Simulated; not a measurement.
C2H5AlOSi, SMILES C#[C][AlH][O][SiH3], a single point from an input written key by key

With the program through its Python package.

Contents of `input.yaml`:
```yaml
crystal:
  periodic: [false, false, false]
  atoms:
    - { symbol: C, position_ang: [3.08, 0.2186, 0.0042] }
    - { symbol: C, position_ang: [2.0023, -0.2985, -0.1491] }
    - { symbol: Al, position_ang: [0.2659, -1.1282, -0.3952] }
    - { symbol: O, position_ang: [-1.0965, -0.1845, -1.1884] }
    - { symbol: Si, position_ang: [-1.8885, 0.6452, 0.0916] }
    - { symbol: H, position_ang: [4.0264, 0.6728, 0.1388] }
    - { symbol: H, position_ang: [0.0044, -2.6099, 0.1389] }
    - { symbol: H, position_ang: [-2.999, 1.4326, -0.4636] }
    - { symbol: H, position_ang: [-0.9552, 1.5666, 0.7606] }
    - { symbol: H, position_ang: [-2.4398, -0.3147, 1.0622] }
basis:
  gaussian: { orbitals: def2-SVP }
hamiltonian:
  xc: pbe0
```

The cells in order, each with its output:

**Cell 1**
```python
import dft
```

**Cell 2**
```python
session = dft.Session.from_deck("input.yaml")
report = session.plan(threads=1).execute().report
```

**Cell 3**
```python
print("reference energy %16.6f eV" % report["reference_energy_ev"])
print("total energy     %16.6f eV" % report["free_energy_ev"])
print("occupied orbitals outside the frozen core (up, down):", report["n_occupied"], " frozen:", report["n_frozen"], " virtual:", report["n_virtual"])
symbols = ["C", "C", "Al", "O", "Si", "H", "H", "H", "H", "H"]
state = report["mean_field"]["state"]
print(f"mean field: {state['energy']['hartree']:.7f} Ha, <S^2> = {abs(state['spin_squared']):.4f}, stability: {state.get('stability', {}).get('kind')}")
```
Output:
```text
reference energy    -18657.713533 eV
total energy        -18657.713533 eV
occupied orbitals outside the frozen core (up, down): [26, 26]  frozen: 0  virtual: [77, 77]
mean field: -685.6583257 Ha, <S^2> = 0.0000, stability: minimum
```

Total energies depend on the basis set; only differences at equal settings carry meaning. The geometry is a force-field or estimated start, not a minimum of this method, and the basis set is short of its limit. Wall time of the script: 2.9 s on 1 thread of Arm Neoverse V1, on a shared host, peak memory 0.23 GiB.
